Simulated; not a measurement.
**Si₂H₆NO radical: two torsions**

A grid of calculations on H6NOSi2, SMILES N[SiH]O[SiH3], spin multiplicity 2, to see where the energy is lowest and how it rises around there.

Program: an electronic-structure code. Level of theory: UKS PBE-D4/def2-SVP. These are calculated values, not measurements.

## (1) Starting geometry

SMILES `N[SiH]O[SiH3]`, 10 atoms, charge 0, spin multiplicity 2.

Atoms are counted from 1 here; the program's logs count them from 0.

Bond lengths: N1–Si2 1.746 Å, N1–H5 1.025 Å, N1–H6 1.024 Å, Si2–O3 1.686 Å, Si2–H7 1.521 Å, O3–Si4 1.675 Å, Si4–H8 1.502 Å, Si4–H9 1.507 Å, Si4–H10 1.505 Å. Angles: Si2–N1–H5 117.4°, Si2–N1–H6 119.7°, H5–N1–H6 110.3°, N1–Si2–O3 106.6°, N1–Si2–H7 104.4°, O3–Si2–H7 110.6°, Si2–O3–Si4 140.2°, O3–Si4–H8 108.1°, O3–Si4–H9 111.0°, O3–Si4–H10 110.7°, H8–Si4–H9 109.3°, H8–Si4–H10 109.1°, H9–Si4–H10 108.6°.

Geometry (Å):

```xyz
10
charge 0, multiplicity 2
N    -1.2385    1.2005   -1.6091
Si    0.2930    0.7417   -0.9070
O    -0.0599   -0.1982    0.4479
Si    0.6616   -1.3256    1.4546
H    -1.2454    2.0116   -2.2351
H    -1.8736    0.4769   -1.9584
H     0.9308    2.0595   -0.4937
H    -0.4254   -2.0670    2.1780
H     1.4903   -2.3042    0.6636
H     1.5502   -0.6464    2.4623
```

This geometry comes from a loose relaxation at PBE in a small basis, which is not shown.

## (2) Relaxing the molecule

Contents of input.yaml:

```yaml
crystal:
  periodic: [false, false, false]
  atoms:
    - { symbol: "N", position_ang: [-1.238455, 1.20051, -1.609096] }
    - { symbol: Si, position_ang: [0.293034, 0.741696, -0.906998] }
    - { symbol: O, position_ang: [-0.059939, -0.19817, 0.44788] }
    - { symbol: Si, position_ang: [0.661606, -1.325594, 1.454597] }
    - { symbol: H, position_ang: [-1.245379, 2.011554, -2.235128] }
    - { symbol: H, position_ang: [-1.873597, 0.476901, -1.958362] }
    - { symbol: H, position_ang: [0.930801, 2.059542, -0.493705] }
    - { symbol: H, position_ang: [-0.425443, -2.066955, 2.177952] }
    - { symbol: H, position_ang: [1.490334, -2.304187, 0.663551] }
    - { symbol: H, position_ang: [1.550238, -0.646398, 2.46231] }
magnetization:
  spin_polarized: true
  initial_magnetization: 1
basis:
  gaussian: { orbitals: def2-SVP }
hamiltonian:
  xc: pbe
  dispersion: d4
output:
  forces: true
relax:
  f_tol: 0.003
  max_steps: 120
```

The run is started by

```console
$ dft run input.yaml --threads 1 --pin off --max-ram 2560MiB --backend cpu --events-out ev --progress --plain --runs-dir out
```

The program printed, cut to the lines that bear on the results:

```text
Warning: RAYON_NUM_THREADS=1 ignored (pool sized by the plan → 1); use --threads N
[...]
Functional definition: PBE
[...]
1055 factors; their error is unknown
[...]
mean field -19371.00991149 eV, -711.8714841052 hartree, gradient 1.9e-5 eV, S^2 0.751488; 0 other end points of the search recorded, 0 dependent functions left out
[...]
reference -19371.00995326 eV, -711.8714856401 hartree; 25, 24 occupied and 69, 70 virtual orbitals, 1055 factors
relax step   1: F+E_penalty+E_count = -19371.21470007 eV  Δ(F+E_penalty+E_count) = +0.000e0 eV  max|allowed force component| = 1.355e-2 eV/Å  Δτ_max = 0.0000 Å  (30 SCF iters, accepted)
[...]
relax step   4: F+E_penalty+E_count = -19371.21479256 eV  Δ(F+E_penalty+E_count) = -1.476e-5 eV  max|allowed force component| = 2.697e-2 eV/Å  Δτ_max = 0.0074 Å  (25 SCF iters, accepted)
[...]
relax step   7: F+E_penalty+E_count = -19371.21492647 eV  Δ(F+E_penalty+E_count) = -3.341e-5 eV  max|allowed force component| = 9.929e-3 eV/Å  Δτ_max = 0.0116 Å  (31 SCF iters, accepted)
[...]
relax step  10: F+E_penalty+E_count = -19371.21502475 eV  Δ(F+E_penalty+E_count) = -2.664e-5 eV  max|allowed force component| = 9.734e-3 eV/Å  Δτ_max = 0.0141 Å  (31 SCF iters, accepted)
[...]
relax step  13: F+E_penalty+E_count = -19371.21506024 eV  Δ(F+E_penalty+E_count) = -8.058e-6 eV  max|allowed force component| = 4.825e-3 eV/Å  Δτ_max = 0.0016 Å  (23 SCF iters, accepted)
[...]
relax step  14: F+E_penalty+E_count = -19371.21506848 eV  Δ(F+E_penalty+E_count) = -8.242e-6 eV  max|allowed force component| = 3.691e-3 eV/Å  Δτ_max = 0.0031 Å  (24 SCF iters, accepted)
[...]
relax step  15: F+E_penalty+E_count = -19371.21507046 eV  Δ(F+E_penalty+E_count) = -1.983e-6 eV  max|allowed force component| = 2.417e-3 eV/Å  Δτ_max = 0.0028 Å  (24 SCF iters, accepted)
1055 factors; their error is unknown
[...]
mean field -19371.01019665 eV, -711.8714945846 hartree, gradient 8.3e-6 eV, S^2 0.751492; 1 other end points of the search recorded, 0 dependent functions left out
[...]
reference -19371.01023846 eV, -711.8714961210 hartree; 25, 24 occupied and 69, 70 virtual orbitals, 1055 factors
Total energy: -19371.21511227 eV, -711.8790250948 hartree
Atom 0 at    -1.241311     1.204027    -1.591396 Å, force    -0.000178     0.001548    -0.000053 eV/Å
Atom 1 at     0.298974     0.730099    -0.920742 Å, force    -0.000116    -0.000901     0.002417 eV/Å
Atom 2 at    -0.038556    -0.155657     0.474381 Å, force     0.001769    -0.000254    -0.000767 eV/Å
Atom 3 at     0.657906    -1.318282     1.457879 Å, force    -0.001190     0.001106    -0.001825 eV/Å
Atom 4 at    -1.251615     1.988257    -2.250553 Å, force     0.000416    -0.000672     0.000305 eV/Å
Atom 5 at    -1.908494     0.484271    -1.884213 Å, force    -0.001243    -0.000918    -0.000740 eV/Å
Atom 6 at     0.983592     2.043092    -0.572917 Å, force     0.000212     0.000157    -0.000070 eV/Å
Atom 7 at    -0.443417    -2.108835     2.104043 Å, force     0.000561     0.000542     0.000456 eV/Å
Atom 8 at     1.533064    -2.247692     0.656993 Å, force     0.000304    -0.000024     0.000336 eV/Å
Atom 9 at     1.493057    -0.670381     2.529527 Å, force    -0.000535    -0.000584    -0.000059 eV/Å
Dipole moment:    -0.147334     0.018764    -0.325314 e Å
```

Wall time 56 s (1 thread of Arm Neoverse V2, shared host); peak memory 0.15 GiB.

Energy and force along the way:

```
step  energy from step 1 (eV)  largest force component (eV/Å)
   1                   0.0000                          0.0136
   2                   0.0000                          0.0090
   3                  -0.0001                          0.0088
   4                  -0.0001                          0.0270
   5                  -0.0002                          0.0104
   6                  -0.0002                          0.0101
   7                  -0.0002                          0.0099
   8                  -0.0003                          0.0146
   9                  -0.0003                          0.0147
  10                  -0.0003                          0.0097
  11                  -0.0003                          0.0064
  12                  -0.0004                          0.0069
  13                  -0.0004                          0.0048
  14                  -0.0004                          0.0037
  15                  -0.0004                          0.0024
```

Bonds that changed most:

```
   bond  before (Å)  after (Å)  change (Å)
 N1–Si2       1.746      1.746      -0.001
 Si2–O3       1.686      1.687      +0.000
 O3–Si4       1.675      1.675      -0.000
 Si4–H9       1.507      1.507      +0.000
 Si4–H8       1.502      1.502      +0.000
Si4–H10       1.505      1.505      -0.000
 Si2–H7       1.521      1.521      -0.000
  N1–H5       1.025      1.025      -0.000
```

## (3) Plan of the scan

The axes are (1) dihedral H5–N1–Si2–O3: 18 values from −180 to 160 °, periodic; (2) dihedral N1–Si2–O3–Si4: 18 values from −180 to 160 °, periodic.

Nothing else is relaxed (all other coordinates rigid). Energies count from the relaxed molecule at the same level. Points are written as (first, second).

Below, 3 of the grid's runs; all are launched alike.

## (4) Grid point (160°, 160°)

Contents of input.yaml:

```yaml
crystal:
  periodic: [false, false, false]
  atoms:
    - { symbol: "N", position_ang: [-1.241311, 1.204027, -1.591396] }
    - { symbol: Si, position_ang: [0.298974, 0.730099, -0.920742] }
    - { symbol: O, position_ang: [-0.038229, -0.144902, 0.48123] }
    - { symbol: Si, position_ang: [0.683369, -1.252602, 1.509005] }
    - { symbol: H, position_ang: [-1.251615, 1.988257, -2.250553] }
    - { symbol: H, position_ang: [-1.908494, 0.484271, -1.884213] }
    - { symbol: H, position_ang: [0.988304, 2.043394, -0.583526] }
    - { symbol: H, position_ang: [-0.397461, -2.08474, 2.137308] }
    - { symbol: H, position_ang: [1.627979, -2.152174, 0.754284] }
    - { symbol: H, position_ang: [1.451496, -0.543772, 2.59216] }
magnetization:
  spin_polarized: true
  initial_magnetization: 1
basis:
  gaussian: { orbitals: def2-SVP }
hamiltonian:
  xc: pbe
  dispersion: d4
output:
  forces: true
```

The run is started by

```console
$ dft run input.yaml --threads 1 --pin off --max-ram 2560MiB --backend cpu --events-out ev --progress --plain --runs-dir out
```

The program printed, cut to the lines that bear on the results:

```text
Warning: RAYON_NUM_THREADS=1 ignored (pool sized by the plan → 1); use --threads N
[...]
[... 1 set-up line as earlier in the session ...]
[...]
1055 factors; their error is unknown
[...]
mean field -19371.01007396 eV, -711.8714900759 hartree, gradient 1.9e-5 eV, S^2 0.751489; 0 other end points of the search recorded, 0 dependent functions left out
[...]
reference -19371.01011578 eV, -711.8714916126 hartree; 25, 24 occupied and 69, 70 virtual orbitals, 1055 factors
Total energy: -19371.21497237 eV, -711.8790199534 hartree
Atom 0 at    -1.241311     1.204027    -1.591396 Å, force     0.001130    -0.001558    -0.000521 eV/Å
Atom 1 at     0.298974     0.730099    -0.920742 Å, force    -0.002513     0.002203     0.007103 eV/Å
Atom 2 at    -0.038229    -0.144902     0.481230 Å, force     0.003000     0.000304    -0.000818 eV/Å
Atom 3 at     0.683369    -1.252602     1.509005 Å, force    -0.004469    -0.002855    -0.004999 eV/Å
Atom 4 at    -1.251615     1.988257    -2.250553 Å, force     0.002298    -0.002421    -0.000173 eV/Å
Atom 5 at    -1.908494     0.484271    -1.884213 Å, force    -0.002340    -0.000035     0.000428 eV/Å
Atom 6 at     0.988304     2.043394    -0.583526 Å, force     0.001366     0.003630    -0.002087 eV/Å
Atom 7 at    -0.397461    -2.084740     2.137308 Å, force     0.000977     0.000336     0.001251 eV/Å
Atom 8 at     1.627979    -2.152174     0.754284 Å, force     0.000570    -0.000551     0.000988 eV/Å
Atom 9 at     1.451496    -0.543772     2.592160 Å, force    -0.000017     0.000947    -0.001172 eV/Å
Dipole moment:    -0.145796     0.021497    -0.323190 e Å
```

It took 3.5 s on 1 thread of Arm Neoverse V2, shared host; peak memory 0.14 GiB.

On the map this point reads 1 cm⁻¹.

## (5) The run at (160°, 100°)

Contents of input.yaml:

```yaml
crystal:
  periodic: [false, false, false]
  atoms:
    - { symbol: "N", position_ang: [-1.241311, 1.204027, -1.591396] }
    - { symbol: Si, position_ang: [0.298974, 0.730099, -0.920742] }
    - { symbol: O, position_ang: [-0.038229, -0.144902, 0.48123] }
    - { symbol: Si, position_ang: [-0.141471, -1.729367, 1.013054] }
    - { symbol: H, position_ang: [-1.251615, 1.988257, -2.250553] }
    - { symbol: H, position_ang: [-1.908494, 0.484271, -1.884213] }
    - { symbol: H, position_ang: [0.988304, 2.043394, -0.583526] }
    - { symbol: H, position_ang: [-1.115576, -1.779677, 2.154983] }
    - { symbol: H, position_ang: [-0.620857, -2.6378, -0.089698] }
    - { symbol: H, position_ang: [1.201583, -2.213738, 1.489788] }
magnetization:
  spin_polarized: true
  initial_magnetization: 1
basis:
  gaussian: { orbitals: def2-SVP }
hamiltonian:
  xc: pbe
  dispersion: d4
output:
  forces: true
```

The run is started by

```console
$ dft run input.yaml --threads 1 --pin off --max-ram 2560MiB --backend cpu --events-out ev --progress --plain --runs-dir out
```

The program printed, cut to the lines that bear on the results:

```text
Warning: RAYON_NUM_THREADS=1 ignored (pool sized by the plan → 1); use --threads N
[...]
[... 1 set-up line as earlier in the session ...]
[...]
1055 factors; their error is unknown
[...]
mean field -19370.98725573 eV, -711.8706515212 hartree, gradient 1.4e-5 eV, S^2 0.751494; 0 other end points of the search recorded, 0 dependent functions left out
[...]
reference -19370.98729675 eV, -711.8706530289 hartree; 25, 24 occupied and 69, 70 virtual orbitals, 1055 factors
Total energy: -19371.19560282 eV, -711.8783081355 hartree
Atom 0 at    -1.241311     1.204027    -1.591396 Å, force    -0.024620     0.080862    -0.056767 eV/Å
Atom 1 at     0.298974     0.730099    -0.920742 Å, force    -0.004940    -0.035571    -0.041061 eV/Å
Atom 2 at    -0.038229    -0.144902     0.481230 Å, force     0.050020    -0.010906     0.060941 eV/Å
Atom 3 at    -0.141471    -1.729367     1.013054 Å, force     0.063767     0.058166     0.034100 eV/Å
Atom 4 at    -1.251615     1.988257    -2.250553 Å, force    -0.022764     0.001208    -0.026424 eV/Å
Atom 5 at    -1.908494     0.484271    -1.884213 Å, force    -0.004143     0.005882    -0.013400 eV/Å
Atom 6 at     0.988304     2.043394    -0.583526 Å, force    -0.033130    -0.066105     0.062348 eV/Å
Atom 7 at    -1.115576    -1.779677     2.154983 Å, force    -0.003273    -0.003997    -0.009702 eV/Å
Atom 8 at    -0.620857    -2.637800    -0.089698 Å, force    -0.009499    -0.010065    -0.009599 eV/Å
Atom 9 at     1.201583    -2.213738     1.489788 Å, force    -0.011419    -0.019474    -0.000437 eV/Å
Dipole moment:    -0.196941    -0.007417    -0.346955 e Å
```

Run time: 3.6 s. Hardware: 1 thread of Arm Neoverse V2, shared host; peak memory 0.14 GiB.

On the map this point reads 157 cm⁻¹.

## (6) Grid point (20°, −40°)

Contents of input.yaml:

```yaml
crystal:
  periodic: [false, false, false]
  atoms:
    - { symbol: "N", position_ang: [-1.241311, 1.204027, -1.591396] }
    - { symbol: Si, position_ang: [0.298974, 0.730099, -0.920742] }
    - { symbol: O, position_ang: [1.331826, 2.049354, -1.11476] }
    - { symbol: Si, position_ang: [1.704345, 3.235142, -2.236883] }
    - { symbol: H, position_ang: [-1.251615, 1.988257, -2.250553] }
    - { symbol: H, position_ang: [-1.908494, 0.484271, -1.884213] }
    - { symbol: H, position_ang: [0.748274, -0.437731, -1.785575] }
    - { symbol: H, position_ang: [3.136892, 3.638946, -2.03647] }
    - { symbol: H, position_ang: [1.524339, 2.722501, -3.642558] }
    - { symbol: H, position_ang: [0.821763, 4.439095, -2.043938] }
magnetization:
  spin_polarized: true
  initial_magnetization: 1
basis:
  gaussian: { orbitals: def2-SVP }
hamiltonian:
  xc: pbe
  dispersion: d4
output:
  forces: true
```

The run is started by

```console
$ dft run input.yaml --threads 1 --pin off --max-ram 2560MiB --backend cpu --events-out ev --progress --plain --runs-dir out
```

The program printed, cut to the lines that bear on the results:

```text
Warning: RAYON_NUM_THREADS=1 ignored (pool sized by the plan → 1); use --threads N
[...]
[... 1 set-up line as earlier in the session ...]
[...]
1055 factors; their error is unknown
[...]
mean field -19370.77389878 eV, -711.8628107979 hartree, gradient 1.6e-5 eV, S^2 0.751740; 0 other end points of the search recorded, 0 dependent functions left out
[...]
reference -19370.77393907 eV, -711.8628122785 hartree; 25, 24 occupied and 69, 70 virtual orbitals, 1055 factors
Total energy: -19370.99386610 eV, -711.8708944478 hartree
Atom 0 at    -1.241311     1.204027    -1.591396 Å, force    -0.002595     0.090551    -0.085190 eV/Å
Atom 1 at     0.298974     0.730099    -0.920742 Å, force    -0.180958     0.127771    -0.258670 eV/Å
Atom 2 at     1.331826     2.049354    -1.114760 Å, force    -0.089706    -0.197834    -0.006681 eV/Å
Atom 3 at     1.704345     3.235142    -2.236883 Å, force     0.139246     0.040452     0.073592 eV/Å
Atom 4 at    -1.251615     1.988257    -2.250553 Å, force    -0.157643     0.112130     0.099955 eV/Å
Atom 5 at    -1.908494     0.484271    -1.884213 Å, force     0.000741     0.022011     0.092103 eV/Å
Atom 6 at     0.748274    -0.437731    -1.785575 Å, force     0.356085    -0.199985     0.136850 eV/Å
Atom 7 at     3.136892     3.638946    -2.036470 Å, force    -0.018123     0.015928    -0.015219 eV/Å
Atom 8 at     1.524339     2.722501    -3.642558 Å, force    -0.026092    -0.010993    -0.024063 eV/Å
Atom 9 at     0.821763     4.439095    -2.043938 Å, force    -0.020955    -0.000032    -0.012677 eV/Å
Dipole moment:    -0.237948    -0.020151    -0.298338 e Å
```

Run time: 3.8 s. Hardware: 1 thread of Arm Neoverse V2, shared host; peak memory 0.14 GiB.

Energy on the map's scale: 1784 cm⁻¹.

## (7) The map

324 points were computed. Energies in cm⁻¹, from the relaxed molecule at the same level; the table lists every other line.

| dihedral N1–Si2–O3–Si4 (°) ↓, dihedral H5–N1–Si2–O3 (°) → | −180 | −140 | −100 | −60 | −20 | 20 | 60 | 100 | 140 |
| --- | --- | --- | --- | --- | --- | --- | --- | --- | --- |
| 140 | 152 | 810 | 1254 | 867 | 763 | 1227 | 1759 | 1312 | 198 |
| 100 | 280 | 905 | 1376 | 1089 | 992 | 1300 | 1740 | 1384 | 337 |
| 60 | 348 | 955 | 1351 | 1139 | 1167 | 1418 | 1652 | 1282 | 354 |
| 20 | 440 | 1095 | 1427 | 1190 | 1258 | 1508 | 1672 | 1233 | 328 |
| −20 | 401 | 1331 | 1671 | 1261 | 1316 | 1740 | 1893 | 1342 | 255 |
| −60 | 265 | 1134 | 1830 | 1479 | 1275 | 1719 | 2179 | 1712 | 430 |
| −100 | 295 | 896 | 1567 | 1437 | 1286 | 1594 | 2047 | 1733 | 567 |
| −140 | 251 | 752 | 1279 | 1138 | 1087 | 1431 | 1850 | 1512 | 461 |
| −180 | 145 | 717 | 1134 | 832 | 802 | 1266 | 1731 | 1284 | 225 |

On the same grid, largest force on an atom (eV/Å):

```csv
"dihedral N1–Si2–O3–Si4 (°) ↓, dihedral H5–N1–Si2–O3 (°) →",−180,−140,−100,−60,−20,20,60,100,140
140,0.12,0.34,0.78,0.85,0.43,0.42,0.68,0.66,0.20
100,0.14,0.38,0.73,0.82,0.41,0.43,0.65,0.62,0.22
60,0.17,0.42,0.68,0.77,0.40,0.46,0.63,0.56,0.26
20,0.18,0.40,0.66,0.73,0.37,0.45,0.61,0.52,0.25
−20,0.24,0.35,0.69,0.77,0.37,0.43,0.59,0.60,0.34
−60,0.24,0.34,0.75,0.88,0.45,0.43,0.68,0.70,0.39
−100,0.16,0.36,0.74,0.89,0.47,0.45,0.70,0.70,0.33
−140,0.15,0.35,0.75,0.86,0.45,0.45,0.69,0.68,0.25
−180,0.15,0.34,0.77,0.85,0.43,0.43,0.69,0.67,0.21
```

Energy (cm⁻¹) at eleven even steps along the easiest path on the interpolated surface, from its minimum near (160°, 160°): 0, 19, 83, 157, 201, 209, 215, 228, 211, 145, 108.

## (8) Outcome

| quantity | value |
| --- | --- |
| lowest point | (160°, 160°), 1 cm⁻¹ |
| highest computed point | (60°, −60°), 2178 cm⁻¹ above the lowest |
| largest force on an atom (eV/Å) | 0.01 at (160°, 160°) to 0.94 at (−80°, −80°); 0.01 at the lowest point |
| time for the whole task | 22 min on 1 thread, shared host |

In words: The lowest computed point is at (160°, 160°), 1 cm⁻¹ from the relaxed molecule at the same level. Higher local minima lie near (160°, −40°) (107 cm⁻¹ above the lowest at that grid point); (−40°, 160°) (660 cm⁻¹ above the lowest at that grid point); (−40°, −20°) (1160 cm⁻¹ above the lowest at that grid point). The highest computed point, (60°, −60°), lies 2178 cm⁻¹ above the lowest. On the interpolated surface the easiest way out of the lowest well to the well at (160°, −40°) passes a barrier of about 230 cm⁻¹. Round the minimum the two coordinates are nearly uncoupled.
